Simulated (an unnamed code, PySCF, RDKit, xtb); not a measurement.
# Isomers of SiN2H4BrCl, a sample narrowed down

Which of a sample of isomers of SiN2H4BrCl is the most stable in the gas at 298.15 K, and what are its properties? The sample is small against all isomers, and the most stable one of this formula need not be in it. One structure proposed beforehand is put among the starts (marked given), to see whether the search confirms or beats it.

The funnel: GFN2-xTB relaxations, single points with a density functional, relaxations at PBE0-D3(BJ)/def2-SVP, harmonic vibrations, and a last energy at a higher level. All values are calculated.

4 further runs of the same task are left out: 4 set aside as unsound or not needed.

**1. Drawing up candidates**

Isomers were drawn by moving bonds and hydrogen atoms under normal valences; this is a sample, not all of them. O–O, O–halogen and N–halogen bonds and N–N–N chains are not drawn. That gives 2 candidates.

```
label          SMILES     spin
 c120  NN[Si@H](Cl)Br  singlet
 c301  N[Si](N)(Cl)Br  singlet
```

Candidates are built by distance geometry, with a force field where one applies, in up to four conformers (letters a to d). 11 more come from a given structure, shaken or with two atoms exchanged.

**2. First filter: tight binding**

All 16 starts are relaxed the same way. One of them, c641 (given structure shaken), in full:

Input file start.xyz:

```xyz
9
c641
Br     3.244138    -0.017655    -0.370187
Cl    -0.907119    -1.593868    -1.881147
N     -0.870222     1.190434    -0.497648
N      0.137816    -0.608024     1.543618
Si     0.047559    -0.274072    -0.757309
H      0.258442     2.089163    -0.278031
H     -0.913497     1.731913    -1.341554
H     -0.821262    -0.794525     1.900845
H      0.724433    -1.902274     1.153352
```

Command:

```console
$ xtb start.xyz --gfn 2 --opt
```

The log of the run (excerpt; [...] marks lines left out):

```text
* xtb version 6.7.1
[...]
          :  # basis functions                  42          :
[...]
          :  # electrons                        32          :
[...]
          :  Hamiltonian                  GFN2-xTB          :
[...]
          :  net charge                          0          :
          :  unpaired electrons                  0          :
[...]
   *** convergence criteria satisfied after 18 iterations ***
[...]
   *** GEOMETRY OPTIMIZATION CONVERGED AFTER 28 ITERATIONS ***
[...]
   *** convergence criteria satisfied after 3 iterations ***
[...]
         ::                     SUMMARY                     ::
         :::::::::::::::::::::::::::::::::::::::::::::::::::::
         :: total energy             -18.366629614455 Eh    ::
         :: gradient norm              0.000760479670 Eh/a0 ::
         :: HOMO-LUMO gap              6.768921082373 eV    ::
         ::.................................................::
         :: SCC energy               -18.494682380191 Eh    ::
         :: -> isotropic ES            0.050063180751 Eh    ::
         :: -> anisotropic ES         -0.002810540173 Eh    ::
         :: -> anisotropic XC         -0.016122450383 Eh    ::
         :: -> dispersion             -0.007547806360 Eh    ::
         :: repulsion energy           0.128052765736 Eh    ::
         :: add. restraining           0.000000000000 Eh    ::
         :: total charge              -0.000000000000 e     ::
         :::::::::::::::::::::::::::::::::::::::::::::::::::::
[...]
        16        2.0000           -0.4148831             -11.2895 (HOMO)
        17                         -0.1661298              -4.5206 (LUMO)
[...]
          | TOTAL ENERGY              -18.366629614455 Eh   |
          | GRADIENT NORM               0.000760479670 Eh/α |
          | HOMO-LUMO GAP               6.768921082373 eV   |
           -------------------------------------------------
[...]
```

Hardware: 2 threads of Intel Xeon at 2.50GHz (Skylake/Cascade Lake), shared host.

**3. What the search left**

16 of the 16 relaxations converged; 6 ended on a minimum already found. 10 distinct structures remain:

```
label    start                 SMILES after     spin  energy (kcal/mol)        note
 c345  altered               N[Si](N)(Cl)Br  singlet                0.0            
c301b    drawn               N[Si](N)(Cl)Br  singlet                0.3            
 c896  altered               N[Si](N)(Cl)Br  singlet                0.6            
c120c    drawn               NN[Si@H](Cl)Br  singlet               30.1            
c120b    drawn               NN[Si@H](Cl)Br  singlet               30.5            
c120a    drawn               NN[Si@H](Cl)Br  singlet               32.4            
 c095  altered  [Br].[NH2][Si]([NH2])[Cl] ‡  triplet               83.3  fell apart
 c501  altered  [Cl].[NH2][Si]([NH2])[Br] ‡  triplet               94.6  fell apart
 c589  altered    [Br].[H].[H]/N=[Si](\N)Cl  triplet              124.4  fell apart
 c436  altered  [ClH].[N][SiH]([NH2])[Br] ‡  triplet              137.5  fell apart
```

‡ marks the bonded skeleton alone, with all bonds drawn single: no Lewis structure was assigned that passes a check against the bond lengths.

GFN2-xTB has no spin polarisation, so it can't rank spin states and is rough for open shells.

**4. Single points on the low minima**

A choice of the minima (the low ones first, few conformers of a pattern, up to a cap) and the lowest that fell apart get a single point at r2SCAN-D4/def2-SVP on the tight-binding geometry, and one at HF/STO-3G for comparison. The lowest singlets are also tried as triplets at the same geometry (label ending in t). The first, c345:

Input file input.yaml:

```yaml
crystal:
  periodic: [false, false, false]
  atoms:
    - symbol: Br
      position_ang: [2.397954, -0.608409, -0.313662]
    - symbol: Cl
      position_ang: [-0.625964, -1.406085, -1.788143]
    - symbol: N
      position_ang: [-0.341704, 1.241994, -0.400087]
    - symbol: N
      position_ang: [-0.190314, -0.886024, 1.337261]
    - symbol: Si
      position_ang: [0.187398, -0.375034, -0.248926]
    - symbol: H
      position_ang: [-0.061687, 1.928122, 0.279170]
    - symbol: H
      position_ang: [-0.482698, 1.655454, -1.305425]
    - symbol: H
      position_ang: [-1.137597, -0.827646, 1.667913]
    - symbol: H
      position_ang: [0.296647, -1.658428, 1.759965]
basis:
  gaussian:
    orbitals: def2-SVP
hamiltonian:
  xc: r2scan
  dispersion: d4
scf:
  lower_state_search: "off"
```

Command:

```console
$ dft run input.yaml --threads 2 --pin off --max-ram 4350MiB --events-out events.jsonl --progress --plain --runs-dir runs
```

The log of the run (excerpt; [...] marks lines left out):

```text
Warning: RAYON_NUM_THREADS=2 ignored (pool sized by the plan → 2); use --threads N
Functional definition: r2SCAN
  name "r2SCAN"
[...]
1312 factors; their error is unknown
[...]
mean field -93475.95022695 eV, -3435.1778105655 hartree, gradient 4.1e-6 eV, S^2 0.000000; 0 other end points of the search recorded, 0 dependent functions left out
reference -93475.95023552 eV, -3435.1778108806 hartree; 42, 42 occupied and 74, 74 virtual orbitals, 1312 factors
Total energy: -93476.01720172 eV, -3435.1802718430 hartree
Checks for a lower state left out: stability, starts, cluster_reference, orbital_swaps, neighbouring_geometries, increment
```

Wall time 11 s (2 threads of Intel Xeon at 2.50GHz (Skylake/Cascade Lake), shared host); peak memory 0.16 GiB.

Relative energies in kcal/mol, each column from its lowest structure that stays in one piece:

```
 label                       SMILES     spin  GFN2-xTB  HF/STO-3G  r2SCAN-D4/def2-SVP
  c345               N[Si](N)(Cl)Br  singlet       0.0        0.0                 0.0
 c301b               N[Si](N)(Cl)Br  singlet       0.3        3.0                 3.0
 c120b               NN[Si@H](Cl)Br  singlet      30.5       42.0                57.4
 c120c               NN[Si@H](Cl)Br  singlet      30.1       42.9                57.4
  c095  [Br].[NH2][Si]([NH2])[Cl] ‡  triplet      83.3       81.6                81.0
 c345t               N[Si](N)(Cl)Br  triplet         –          –               155.2
c120bt               NN[Si@H](Cl)Br  triplet         –          –               192.8
```

‡ marks the bonded skeleton alone, with all bonds drawn single: no Lewis structure was assigned that passes a check against the bond lengths.

Measured from c345, GFN2-xTB misplaces c120c by 27 kcal/mol against r2SCAN-D4/def2-SVP, so minima dropped on its energies alone could hide the lowest isomer.

**5. Third filter: density-functional geometries**

3 candidates are relaxed at PBE0-D3(BJ)/def2-SVP (chosen among the lowest in one piece). The first, c345:

Input file input.yaml:

```yaml
crystal:
  periodic: [false, false, false]
  atoms:
    - {symbol: Br, position_ang: [2.397954, -0.608409, -0.313662]}
    - {symbol: Cl, position_ang: [-0.625964, -1.406085, -1.788143]}
    - {symbol: "N", position_ang: [-0.341704, 1.241994, -0.400087]}
    - {symbol: "N", position_ang: [-0.190314, -0.886024, 1.337261]}
    - {symbol: Si, position_ang: [0.187398, -0.375034, -0.248926]}
    - {symbol: H, position_ang: [-0.061687, 1.928122, 0.279170]}
    - {symbol: H, position_ang: [-0.482698, 1.655454, -1.305425]}
    - {symbol: H, position_ang: [-1.137597, -0.827646, 1.667913]}
    - {symbol: H, position_ang: [0.296647, -1.658428, 1.759965]}
basis:
  gaussian:
    orbitals: def2-SVP
hamiltonian:
  xc: {name: PBE0}
  dispersion: d3bj
scf:
  lower_state_search: "off"
relax:
  f_tol: 0.003
```

Command:

```console
$ dft run input.yaml --threads 2 --pin off --max-ram 4350MiB --events-out events.jsonl --progress --plain --runs-dir runs
```

The log of the run:

```text
Warning: RAYON_NUM_THREADS=2 ignored (pool sized by the plan → 2); use --threads N
The last accepted step is kept in runs//last_step.txt (removed where the run ends without a failure and the disk answers)
Functional definition: PBE0
  name "PBE0"
  parameter a = 0.25
  parameter kappa = 0.804
  parameter beta = 0.06672455060314922
  exchange = (1 - a)*pbe_x(kappa = kappa, mu = beta*pi^2/3) + a*exact_x
  correlation = pbe_c(beta = beta)
these checks for a lower state are left out or cut short: stability, starts, cluster_reference, orbital_swaps, neighbouring_geometries, increment
1210 factors; integrals over basis functions are off by at most 3.5e-4 eV
mean field evaluation 1: about -93451.3994 eV, gradient 6.7e1 eV
mean field evaluation 2: about -93441.3221 eV, gradient 9.2e1 eV
mean field evaluation 4: about -93460.2839 eV, gradient 2.6e0 eV
mean field evaluation 8: about -93460.3084 eV, gradient 1.9e-1 eV
mean field evaluation 16: about -93460.3084 eV, gradient 1.6e-5 eV
mean field -93460.30844531 eV, -3434.6029856929 hartree, gradient 3.6e-6 eV, S^2 0.000000; 0 other end points of the search recorded, 0 dependent functions left out
the calculation of the forces begins
reference -93460.30847019 eV, -3434.6029866069 hartree; 42, 42 occupied and 74, 74 virtual orbitals, 1210 factors
relax step   1: F+E_penalty+E_count = -93460.55508302 eV  Δ(F+E_penalty+E_count) = +0.000e0 eV  max|allowed force component| = 1.147e0 eV/Å  Δτ_max = 0.0000 Å  (15 SCF iters, accepted)
these checks for a lower state are left out or cut short: stability, starts, cluster_reference, orbital_swaps, neighbouring_geometries, increment
1210 factors; integrals over basis functions are off by at most 3.8e-4 eV
mean field -93460.35483299 eV, -3434.6046904084 hartree, gradient 1.5e-6 eV, S^2 0.000000; 0 other end points of the search recorded, 0 dependent functions left out
the calculation of the forces begins
reference -93460.35485790 eV, -3434.6046913242 hartree; 42, 42 occupied and 74, 74 virtual orbitals, 1210 factors
relax step   2: F+E_penalty+E_count = -93460.59944155 eV  Δ(F+E_penalty+E_count) = -4.436e-2 eV  max|allowed force component| = 2.065e-1 eV/Å  Δτ_max = 0.1072 Å  (18 SCF iters, accepted)
these checks for a lower state are left out or cut short: stability, starts, cluster_reference, orbital_swaps, neighbouring_geometries, increment
1210 factors; integrals over basis functions are off by at most 3.8e-4 eV
mean field evaluation 32: about -93460.3608 eV, gradient 6.8e-7 eV
mean field -93460.36077735 eV, -3434.6049088599 hartree, gradient 6.8e-7 eV, S^2 0.000000; 0 other end points of the search recorded, 0 dependent functions left out
the calculation of the forces begins
reference -93460.36080226 eV, -3434.6049097753 hartree; 42, 42 occupied and 74, 74 virtual orbitals, 1210 factors
relax step   3: F+E_penalty+E_count = -93460.60571331 eV  Δ(F+E_penalty+E_count) = -6.272e-3 eV  max|allowed force component| = 1.539e-1 eV/Å  Δτ_max = 0.0338 Å  (18 SCF iters, accepted)
[... 5 lines left out ...]
relax step   4: F+E_penalty+E_count = -93460.60679725 eV  Δ(F+E_penalty+E_count) = -1.084e-3 eV  max|allowed force component| = 7.461e-2 eV/Å  Δτ_max = 0.0101 Å  (14 SCF iters, accepted)
[... 5 lines left out ...]
relax step   5: F+E_penalty+E_count = -93460.60720781 eV  Δ(F+E_penalty+E_count) = -4.106e-4 eV  max|allowed force component| = 3.785e-2 eV/Å  Δτ_max = 0.0050 Å  (13 SCF iters, accepted)
[... 5 lines left out ...]
relax step   6: F+E_penalty+E_count = -93460.60715754 eV  Δ(F+E_penalty+E_count) = +5.027e-5 eV  max|allowed force component| = 2.951e-2 eV/Å  Δτ_max = 0.0176 Å  (19 SCF iters, rejected (line search))
[... 5 lines left out ...]
relax step   7: F+E_penalty+E_count = -93460.60739229 eV  Δ(F+E_penalty+E_count) = -1.845e-4 eV  max|allowed force component| = 1.701e-2 eV/Å  Δτ_max = 0.0086 Å  (14 SCF iters, accepted)
these checks for a lower state are left out or cut short: stability, starts, cluster_reference, orbital_swaps, neighbouring_geometries, increment
1210 factors; integrals over basis functions are off by at most 3.9e-4 eV
mean field -93460.36212282 eV, -3434.6049583050 hartree, gradient 1.2e-6 eV, S^2 0.000000; 0 other end points of the search recorded, 0 dependent functions left out
the calculation of the forces begins
reference -93460.36214769 eV, -3434.6049592188 hartree; 42, 42 occupied and 74, 74 virtual orbitals, 1210 factors
relax step   8: F+E_penalty+E_count = -93460.60741740 eV  Δ(F+E_penalty+E_count) = -2.511e-5 eV  max|allowed force component| = 1.740e-3 eV/Å  Δτ_max = 0.0052 Å  (13 SCF iters, accepted)
Total energy: -93460.60744227 eV, -3434.6139736284 hartree
Atom 0 at     2.416886    -0.651599    -0.351133 Å, force    -0.001740     0.000396    -0.000217 eV/Å
Atom 1 at    -0.611477    -1.382886    -1.797252 Å, force     0.000945     0.000839    -0.000546 eV/Å
Atom 2 at    -0.352743     1.252901    -0.395732 Å, force    -0.000661    -0.000347    -0.000399 eV/Å
Atom 3 at    -0.199242    -0.893429     1.353690 Å, force     0.001047    -0.000556    -0.000698 eV/Å
Atom 4 at     0.208332    -0.342545    -0.203252 Å, force     0.000397    -0.001161     0.001594 eV/Å
Atom 5 at    -0.074053     1.963235     0.272146 Å, force     0.000815     0.000203     0.000148 eV/Å
Atom 6 at    -0.490617     1.631646    -1.325377 Å, force    -0.000081    -0.000600    -0.000034 eV/Å
Atom 7 at    -1.164845    -0.851484     1.661185 Å, force    -0.000084     0.000384     0.000616 eV/Å
Atom 8 at     0.309794    -1.661896     1.773792 Å, force    -0.000639     0.000843    -0.000464 eV/Å
Dipole moment:    -0.282865     0.285497     0.361467 e Å
Checks for a lower state left out: stability, starts, cluster_reference, orbital_swaps, neighbouring_geometries, increment
```

Run time: 96 s. Hardware: 2 threads of Intel Xeon at 2.50GHz (Skylake/Cascade Lake), shared host; peak memory 0.27 GiB.

Energy change by step (eV): 0.0000, -0.0444, -0.0506, -0.0517, -0.0521, -0.0521, -0.0523, -0.0523.

After the run. Bond lengths: Br1–Si5 2.235 Å, Cl2–Si5 2.072 Å, N3–Si5 1.702 Å, N4–Si5 1.701 Å, N3–H6 1.014 Å, N3–H7 1.013 Å, N4–H8 1.014 Å, N4–H9 1.013 Å. Some angles: Br1–Si5–Cl2 105.7°, Br1–Si5–N3 116.6°, Br1–Si5–N4 104.6°, Cl2–Si5–N3 104.7°, Cl2–Si5–N4 116.5°, N3–Si5–N4 109.2°, Si5–N3–H6 119.4°, Si5–N3–H7 119.9°, Si5–N4–H8 119.5°, Si5–N4–H9 120.3°.

**6. After refinement**

```
label     spin  r2SCAN-D4/def2-SVP (kcal/mol)  PBE0-D3(BJ)/def2-SVP, relaxed (kcal/mol)     time                  note
c301b  singlet                            3.0                                       0.0  2.1 min  same minimum as c345
 c345  singlet                            0.0                                       0.0     96 s                      
c120b  singlet                           57.4                                      54.0  2.6 min
```

c301b: Bond lengths: Br1–Si5 2.235 Å, Cl2–Si5 2.072 Å, N3–Si5 1.701 Å, N4–Si5 1.702 Å, N3–H6 1.013 Å, N3–H7 1.014 Å, N4–H8 1.014 Å, N4–H9 1.013 Å. Some angles: Br1–Si5–Cl2 105.7°, Br1–Si5–N3 104.6°, Br1–Si5–N4 116.6°, Cl2–Si5–N3 116.5°, Cl2–Si5–N4 104.6°, N3–Si5–N4 109.2°, Si5–N3–H6 120.3°, Si5–N3–H7 119.5°, Si5–N4–H8 119.4°, Si5–N4–H9 119.9°.

c345: Bond lengths: Br1–Si5 2.235 Å, Cl2–Si5 2.072 Å, N3–Si5 1.702 Å, N4–Si5 1.701 Å, N3–H6 1.014 Å, N3–H7 1.013 Å, N4–H8 1.014 Å, N4–H9 1.013 Å. Some angles: Br1–Si5–Cl2 105.7°, Br1–Si5–N3 116.6°, Br1–Si5–N4 104.6°, Cl2–Si5–N3 104.7°, Cl2–Si5–N4 116.5°, N3–Si5–N4 109.2°, Si5–N3–H6 119.4°, Si5–N3–H7 119.9°, Si5–N4–H8 119.5°, Si5–N4–H9 120.3°.

c120b: Bond lengths: N3–N4 1.398 Å, Br1–Si5 2.211 Å, Cl2–Si5 2.075 Å, N4–Si5 1.710 Å, N3–H6 1.018 Å, N3–H7 1.020 Å, N4–H8 1.015 Å, Si5–H9 1.481 Å. Some angles: N3–N4–Si5 121.9°, Br1–Si5–Cl2 110.5°, Br1–Si5–N4 107.2°, Cl2–Si5–N4 110.5°, N3–N4–H8 113.6°, Si5–N4–H8 121.5°, N4–N3–H6 110.6°, N4–N3–H7 111.3°, Br1–Si5–H9 110.2°, Cl2–Si5–H9 105.2°.

**7. Harmonic analysis of the finalists**

The lowest few in one piece go on as finalists. Harmonic vibrations at PBE0-D3(BJ)/def2-SVP test each finalist and give the zero-point energy and the thermal terms. The first, c345:

Input file input.yaml:

```yaml
crystal:
  periodic: [false, false, false]
  atoms:
    - {symbol: Br, position_ang: [2.416886, -0.651599, -0.351133]}
    - {symbol: Cl, position_ang: [-0.611477, -1.382886, -1.797252]}
    - {symbol: N, position_ang: [-0.352743, 1.252901, -0.395732]}
    - {symbol: N, position_ang: [-0.199242, -0.893429, 1.353690]}
    - {symbol: Si, position_ang: [0.208332, -0.342545, -0.203252]}
    - {symbol: H, position_ang: [-0.074053, 1.963235, 0.272146]}
    - {symbol: H, position_ang: [-0.490617, 1.631646, -1.325377]}
    - {symbol: H, position_ang: [-1.164845, -0.851484, 1.661185]}
    - {symbol: H, position_ang: [0.309794, -1.661896, 1.773792]}
basis:
  gaussian: {orbitals: def2-SVP}
total_charge: 0
hamiltonian: {xc: {name: PBE0}, dispersion: d3bj}
scf: {lower_state_search: "off"}
phonons: {}
```

Command:

```console
$ dft run input.yaml --threads 2 --pin off --max-ram 4350MiB --events-out events.jsonl --progress --plain --runs-dir runs
```

The log of the run (excerpt; [...] marks lines left out):

```text
Warning: RAYON_NUM_THREADS=2 ignored (pool sized by the plan → 2); use --threads N
[... 2 set-up lines as earlier in the session ...]
[...]
1211 factors; integrals over basis functions are off by at most 4.0e-4 eV
[...]
mean field -93460.36212142 eV, -3434.6049582535 hartree, gradient 1.2e-6 eV, S^2 0.000000; 0 other end points of the search recorded, 0 dependent functions left out
[...]
Atom 7 at    -1.164845    -0.851484     1.661185 Å, force    -0.000100     0.000392     0.000618 eV/Å
Atom 8 at     0.309794    -1.661896     1.773792 Å, force    -0.000639     0.000836    -0.000482 eV/Å
Dipole moment:    -0.282863     0.285495     0.361466 e Å
Vibrations: 136.49 171.22 225.35 231.73 254.74 274.65 391.85 408.71 412.17 442.17 544.72 822.68 825.39 886.12 962.65 1525.94 1530.82 3613.84 3615.52 3722.23 3723.77 cm⁻¹, zero-point energy 1.532616 eV
Checks for a lower state left out: stability, starts, cluster_reference, orbital_swaps, neighbouring_geometries, increment
```

Wall time 6.4 min (2 threads of Intel Xeon at 2.50GHz (Skylake/Cascade Lake), shared host); peak memory 0.27 GiB.

**8. Zero-point energy and free-energy terms**

At 298.15 K and 1 atm, ideal gas, rigid rotor and harmonic oscillator:

```
label          SMILES     spin  point group  lowest mode (cm⁻¹)  zero-point (kcal/mol)  G − E (kcal/mol)
 c345  N[Si](N)(Cl)Br  singlet           C1                 136                   35.3              14.3
c120b  NN[Si@H](Cl)Br  singlet           C1                  74                   35.3              13.8
```

Chiral structures get −RT ln 2 for their mirror image.

**9. Energies at the top level**

Single points at CCSD(T)/def2-SVP + MP2/def2-TZVPP - MP2/def2-SVP on the refined geometries decide the order.

c345, CCSD(T)/def2-SVP:

Edit input.yaml of step 7 so:

```diff
@@ -14,5 +14,2 @@
   gaussian: {orbitals: def2-SVP}
-total_charge: 0
-hamiltonian: {xc: {name: PBE0}, dispersion: d3bj}
-scf: {lower_state_search: "off"}
-phonons: {}
+correlation: {method: ccsd_t, frozen_orbitals: {Cl: 5, H: 0, "N": 1, Si: 5, Br: 9}}
```

Command:

```console
$ dft run input.yaml --threads 2 --pin off --max-ram 4350MiB --events-out events.jsonl --progress --plain --runs-dir runs
```

The log of the run (excerpt; [...] marks lines left out):

```text
Warning: RAYON_NUM_THREADS=2 ignored (pool sized by the plan → 2); use --threads N
Functional definition: HF
  name "HF"
[...]
1127 factors; integrals over basis functions are off by at most 1.0e-3 eV
[...]
mean field -93379.09853228 eV, -3431.6185764349 hartree, gradient 1.2e-6 eV, S^2 0.000000; 0 other end points of the search recorded, 0 dependent functions left out
21 core orbitals not correlated: weight in the atoms' cores, before any rotation towards them, 1.000 or more for the frozen orbitals, at most 0.000 for the correlated occupied ones
reference -93379.09853228 eV, -3431.6185764349 hartree; 21, 21 occupied and 74, 74 virtual orbitals, 1127 factors
second order -21.60245096 eV of doubles, -0.00000000 eV of singles
cycle   1  -22.08191887 eV  change   -4.8e-1 eV  update   8.4e-2
[...]
cycle   8  -22.57908877 eV  change   -2.3e-5 eV  update   2.5e-5
perturbative correction -0.53992112 eV, -0.0198417350 hartree
Total energy: -93402.21754216 eV, -3432.4681843776 hartree
```

Run time: 23 s. Hardware: 2 threads of Intel Xeon at 2.50GHz (Skylake/Cascade Lake), shared host; peak memory 0.57 GiB.

(Part 1 of 2 ends here.)
